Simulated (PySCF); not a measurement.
**C₅H₁₂Si₂: NMR shifts, electronic excitations and K edges in gas and solvents**

Aim: compute the NMR shifts, electronic excitations and K edges of C₅H₁₂Si₂ (`C=CC[SiH2]/C=C\[SiH3]`), and see what a dielectric continuum does where one was used.

The runs use PySCF 2.14.0, with density-fitted response routines of our own; the level of theory stands in each step. All values are computed, except where a source is named. Atoms are numbered from 0 throughout.

### Step 1. The starting structure

19 atoms, charge 0, multiplicity 1; geometry from: GFN2-xTB.

Bonds of the start (Å): C0–C1 1.32, C1–C2 1.49, C2–Si3 1.92, Si3–C4 1.88, C4–C5 1.33, C5–Si6 1.88, C0–H7 1.08, C0–H8 1.08, C1–H9 1.08, C2–H10 1.09, C2–H11 1.09, Si3–H12 1.47, Si3–H13 1.47, C4–H14 1.09, C5–H15 1.09, Si6–H16 1.47, Si6–H17 1.47, Si6–H18 1.46.

### Step 2. Geometry optimisation at PBE0-D3(BJ)/def2-SVP

The job: settings as JSON, then the geometry in Å.

```
{"job": {"xc": "PBE0", "basis": "def2-SVP", "d3": "d3bj", "grid": 1, "kind": "geom"}, "charge": 0, "multiplicity": 1}
C     -3.079977     0.880665     0.601233
C     -2.616274    -0.344616     0.426523
C     -1.718373    -0.761583    -0.680490
Si     0.066963    -1.076144    -0.059628
C      0.678266     0.531226     0.701901
C      1.922621     1.005707     0.714233
Si     3.456096     0.215919    -0.037361
H     -3.714765     1.140395     1.431256
H     -2.847542     1.675983    -0.088922
H     -2.867132    -1.122524     1.136980
H     -1.705297     0.004288    -1.456877
H     -2.094647    -1.681197    -1.130178
H      0.042645    -2.134038     0.962176
H      0.877604    -1.504672    -1.204944
H     -0.098349     1.122527     1.183505
H      2.093198     1.963000     1.201707
H      3.547967     0.576480    -1.455884
H      4.623838     0.756950     0.666950
H      3.423356    -1.239118     0.110685
```

The log of the run:

```text
step   0  E = -775.88123184  max force = 0.014063
step   1  E = -775.88480310  max force = 0.002702
step   2  E = -775.88486031  max force = 0.001245
step   3  E = -775.88492430  max force = 0.001037
step   4  E = -775.88494634  max force = 0.000686
step   5  E = -775.88495991  max force = 0.000286
optimisation converged
```

Wall time 2 min (1 thread, shared host).

Along the way:

| step | energy from step 0 (eV) | largest force component (eV/Å) |
| --- | --- | --- |
| 0 | 0.0000 | 0.7231 |
| 1 | -0.0972 | 0.1389 |
| 2 | -0.0987 | 0.0640 |
| 3 | -0.1005 | 0.0533 |
| 4 | -0.1011 | 0.0353 |
| 5 | -0.1014 | 0.0147 |

Close pairs (by a distance rule), those that changed most:

| bond | before (Å) | after (Å) | change (Å) |
| --- | --- | --- | --- |
| Si6–H18 | 1.463 | 1.494 | +0.031 |
| Si6–H16 | 1.467 | 1.497 | +0.030 |
| Si3–H13 | 1.467 | 1.497 | +0.029 |
| Si6–H17 | 1.467 | 1.495 | +0.028 |
| Si3–H12 | 1.471 | 1.498 | +0.027 |
| C2–Si3 | 1.916 | 1.898 | -0.018 |
| C0–H8 | 1.078 | 1.095 | +0.017 |
| C0–H7 | 1.077 | 1.093 | +0.016 |

The next job starts from the end point, and lists it.

| at the end point | value |
| --- | --- |
| point group (found at 0.08 Å tolerance) | C1 |
| rotational constants (GHz, main isotopes) | 4.208, 0.702, 0.630 |
| dipole moment (D) | 0.82 |

### Step 3. NMR shieldings: PBE0/pcSseg-1 in chloroform

The job: settings as JSON, then the geometry in Å.

```
{"job": {"kind": "nmr", "xc": "PBE0", "basis": "pcSseg-1", "solvent": "chloroform", "pop": true}, "charge": 0, "multiplicity": 1}
C     -3.129692     0.804553     0.766353
C     -2.646349    -0.422850     0.553689
C     -1.731988    -0.820987    -0.555907
Si     0.046015    -1.077902     0.056692
C      0.679153     0.534265     0.779350
C      1.936005     1.013156     0.731074
Si     3.436105     0.170098    -0.026658
H     -3.773255     1.020961     1.622680
H     -2.904882     1.634068     0.087488
H     -2.904478    -1.215519     1.268278
H     -1.711206    -0.057177    -1.351062
H     -2.059969    -1.768578    -1.017277
H      0.047827    -2.159412     1.093421
H      0.913472    -1.513592    -1.082334
H     -0.085926     1.151960     1.274752
H      2.123007     1.997546     1.186407
H      3.544530     0.464853    -1.490230
H      4.667040     0.689828     0.643603
H      3.375985    -1.311610     0.156616
```

With the program's defaults for keys left out, this is: GIAO PBE0/pcSseg-1 NMR shielding, non-relativistic, IEF-PCM chloroform.

The log of the run:

```text
coarse grid: 16120 points
cycle   1  E = -776.0610058754  dE =  2.879e-01  |g| = 4.110e-01  |ddm| = 3.815e+00
cycle   2  E = -776.0561922647  dE =  4.814e-03  |g| = 4.327e-01  |ddm| = 7.276e-01
cycle   3  E = -776.1067309239  dE = -5.054e-02  |g| = 2.618e-02  |ddm| = 4.126e-01
cycle   4  E = -776.1068771830  dE = -1.463e-04  |g| = 1.504e-02  |ddm| = 4.061e-02
cycle   5  E = -776.1069308205  dE = -5.364e-05  |g| = 5.784e-03  |ddm| = 1.691e-02
cycle   6  E = -776.1069388703  dE = -8.050e-06  |g| = 1.534e-03  |ddm| = 5.102e-03
final grid: 144360 points
cycle   7  E = -776.1482316737  dE = -2.355e-05  |g| = 7.195e-03  |ddm| = 2.496e-02
cycle   8  E = -776.1482258691  dE =  5.805e-06  |g| = 8.584e-03  |ddm| = 1.400e-02
cycle   9  E = -776.1482457654  dE = -1.990e-05  |g| = 1.001e-03  |ddm| = 7.539e-03
cycle  10  E = -776.1482459988  dE = -2.334e-07  |g| = 2.803e-04  |ddm| = 9.043e-04
cycle  11  E = -776.1482460184  dE = -1.957e-08  |g| = 5.664e-05  |ddm| = 2.640e-04
cycle  12  E = -776.1482460190  dE = -6.303e-10  |g| = 2.621e-05  |ddm| = 6.908e-05
converged SCF energy = -776.1482460190

GIAO shielding tensors (ppm)
atom      isotropic    diamagn.    paramagn.     s11        s22        s33       span
  0 C       62.498     254.788    -192.290    -51.603     84.580    154.516    206.119
  1 C       39.537     257.670    -218.132    -83.142     43.495    158.258    241.400
  2 C      163.947     254.846     -90.898    148.656    157.363    185.823     37.167
  3 Si     406.431     883.562    -477.131    380.381    399.194    439.718     59.337
  4 C       26.991     264.244    -237.254    -98.077      2.855    176.195    274.272
  5 C       33.038     257.643    -224.605    -86.885     12.608    173.389    260.274
  6 Si     430.460     879.346    -448.887    404.299    424.920    462.161     57.862
  7 H       25.869      27.875      -2.006     22.757     25.052     29.798      7.040
  8 H       25.845      31.957      -6.113     22.124     25.451     29.959      7.834
  9 H       25.078      30.072      -4.994     22.875     24.653     27.706      4.830
 10 H       29.406      33.543      -4.137     26.026     28.297     33.896      7.871
 11 H       29.302      30.243      -0.941     25.016     27.466     35.424     10.408
 12 H       27.040      30.976      -3.935     23.708     25.956     31.456      7.748
 13 H       26.810      32.063      -5.254     22.900     26.587     30.942      8.042
 14 H       23.916      34.948     -11.032     20.788     22.208     28.751      7.963
 15 H       24.118      30.617      -6.499     22.318     22.931     27.106      4.787
 16 H       27.033      28.564      -1.532     24.124     25.563     31.411      7.287
 17 H       27.195      27.530      -0.335     24.272     25.238     32.075      7.803
 18 H       27.038      28.692      -1.654     23.440     27.257     30.417      6.977
```

Wall time 46 s (1 thread, shared host).

Shifts follow as δ = σ(reference) − σ, with reference shieldings (ppm) from runs at the same level and on the same kind of geometry: 1H TMS 31.25, 13C TMS 185.2, 29Si TMS 351.9. The references are single molecules in the same continuum. Atoms listed in one row are averaged.

| atoms | environment | σ (ppm) | δ (ppm) |
| --- | --- | --- | --- |
| C4 | alkene CH | 27.0 | 158.2 |
| C5 | alkene CH | 33.0 | 152.1 |
| C1 | alkene CH | 39.5 | 145.6 |
| C0 | terminal =CH2 carbon | 62.5 | 122.7 |
| C2 | allylic sp3 CH2 bonded to Si | 163.9 | 21.2 |
| H14 | hydrogen on an alkene CH | 23.92 | 7.33 |
| H15 | hydrogen on an alkene CH | 24.12 | 7.13 |
| H9 | hydrogen on an alkene CH | 25.08 | 6.17 |
| H8 | hydrogen on a terminal =CH2 carbon | 25.84 | 5.40 |
| H7 | hydrogen on a terminal =CH2 carbon | 25.87 | 5.38 |
| H12, H13 | hydrogen on a silicon bonded to 2 C | 26.92 | 4.32 |
| H16, H17, H18 | hydrogen on a silicon bonded to C | 27.09 | 4.16 |
| H10, H11 | hydrogen on an allylic sp3 CH2 bonded to Si | 29.35 | 1.89 |
| Si3 | silicon bonded to 2 C, 2 H | 406.4 | -54.6 |
| Si6 | silicon bonded to C, 3 H | 430.5 | -78.6 |

The run also stored atomic charges by several schemes (e):

| atoms | Mulliken | IAO | Hirshfeld | ESP fit |
| --- | --- | --- | --- | --- |
| C0 | -0.20 | -0.34 | -0.12 | -0.62 |
| C1 | -0.27 | -0.13 | -0.04 | 0.02 |
| C2 | -0.48 | -0.54 | -0.15 | -0.43 |
| Si3 | 0.67 | 0.75 | 0.33 | 0.57 |
| C4 | -0.42 | -0.40 | -0.13 | -0.36 |
| C5 | -0.41 | -0.40 | -0.13 | -0.25 |
| Si6 | 0.50 | 0.58 | 0.30 | 0.39 |

Mayer bond orders: C0–C1 1.96, C1–C2 1.04, C2–Si3 0.90, Si3–C4 0.89, C4–C5 1.95, C5–Si6 0.90.

### Step 4. Shielding tensors: PBE0/pcSseg-1 in dichloromethane

The job, as its differences from that of step 3:

```diff
@@ -1,2 +1,2 @@
-{"job": {"kind": "nmr", "xc": "PBE0", "basis": "pcSseg-1", "solvent": "chloroform", "pop": true}, "charge": 0, "multiplicity": 1}
+{"job": {"kind": "nmr", "xc": "PBE0", "basis": "pcSseg-1", "solvent": "dichloromethane", "pop": false}, "charge": 0, "multiplicity": 1}
 C     -3.129692     0.804553     0.766353
```

Level: GIAO PBE0/pcSseg-1 NMR shielding, non-relativistic, IEF-PCM dichloromethane.

The log of the run:

```text
coarse grid: 16120 points
cycle   1  E = -776.0617101112  dE =  2.872e-01  |g| = 4.100e-01  |ddm| = 3.815e+00
cycle   2  E = -776.0575206209  dE =  4.189e-03  |g| = 4.294e-01  |ddm| = 7.204e-01
cycle   3  E = -776.1072335794  dE = -4.971e-02  |g| = 2.528e-02  |ddm| = 4.044e-01
cycle   4  E = -776.1073745493  dE = -1.410e-04  |g| = 1.381e-02  |ddm| = 3.820e-02
cycle   5  E = -776.1074200275  dE = -4.548e-05  |g| = 5.250e-03  |ddm| = 1.571e-02
cycle   6  E = -776.1074265901  dE = -6.563e-06  |g| = 1.481e-03  |ddm| = 4.661e-03
final grid: 144360 points
cycle   7  E = -776.1487156835  dE = -2.363e-05  |g| = 7.180e-03  |ddm| = 2.496e-02
cycle   8  E = -776.1487100525  dE =  5.631e-06  |g| = 8.545e-03  |ddm| = 1.381e-02
cycle   9  E = -776.1487296937  dE = -1.964e-05  |g| = 1.011e-03  |ddm| = 7.389e-03
cycle  10  E = -776.1487299331  dE = -2.395e-07  |g| = 2.708e-04  |ddm| = 8.959e-04
cycle  11  E = -776.1487299512  dE = -1.812e-08  |g| = 5.585e-05  |ddm| = 2.523e-04
cycle  12  E = -776.1487299518  dE = -5.950e-10  |g| = 2.621e-05  |ddm| = 6.791e-05
converged SCF energy = -776.1487299518

GIAO shielding tensors (ppm)
atom      isotropic    diamagn.    paramagn.     s11        s22        s33       span
  0 C       62.569     254.842    -192.273    -51.497     84.507    154.698    206.195
  1 C       39.284     257.671    -218.387    -83.503     42.964    158.392    241.895
  2 C      164.013     254.858     -90.845    148.603    157.525    185.912     37.309
  3 Si     406.370     883.560    -477.190    380.221    399.052    439.837     59.616
  4 C       26.879     264.281    -237.402    -98.191      2.548    176.281    274.472
  5 C       32.917     257.667    -224.750    -86.933     12.158    173.525    260.458
  6 Si     430.452     879.342    -448.890    404.220    425.016    462.120     57.900
  7 H       25.855      27.878      -2.023     22.748     25.039     29.779      7.032
  8 H       25.826      31.941      -6.115     22.119     25.426     29.933      7.815
  9 H       25.050      30.063      -5.013     22.852     24.622     27.678      4.826
 10 H       29.381      33.516      -4.135     25.992     28.269     33.882      7.891
 11 H       29.275      30.209      -0.934     24.982     27.431     35.411     10.429
 12 H       27.050      30.991      -3.942     23.720     25.968     31.461      7.741
 13 H       26.816      32.071      -5.255     22.907     26.595     30.947      8.039
 14 H       23.899      34.937     -11.038     20.773     22.194     28.731      7.958
 15 H       24.091      30.580      -6.489     22.299     22.896     27.076      4.777
 16 H       27.037      28.571      -1.534     24.129     25.568     31.414      7.285
 17 H       27.195      27.535      -0.340     24.273     25.238     32.074      7.801
 18 H       27.044      28.703      -1.659     23.447     27.265     30.419      6.972
```

Wall time 39 s (1 thread, shared host).

Key values: δ C4 158.4, C5 152.4, C1 146.0, C0 122.8, H14 7.34, H15 7.15 ppm.

(Continued in part 2 of 2.)
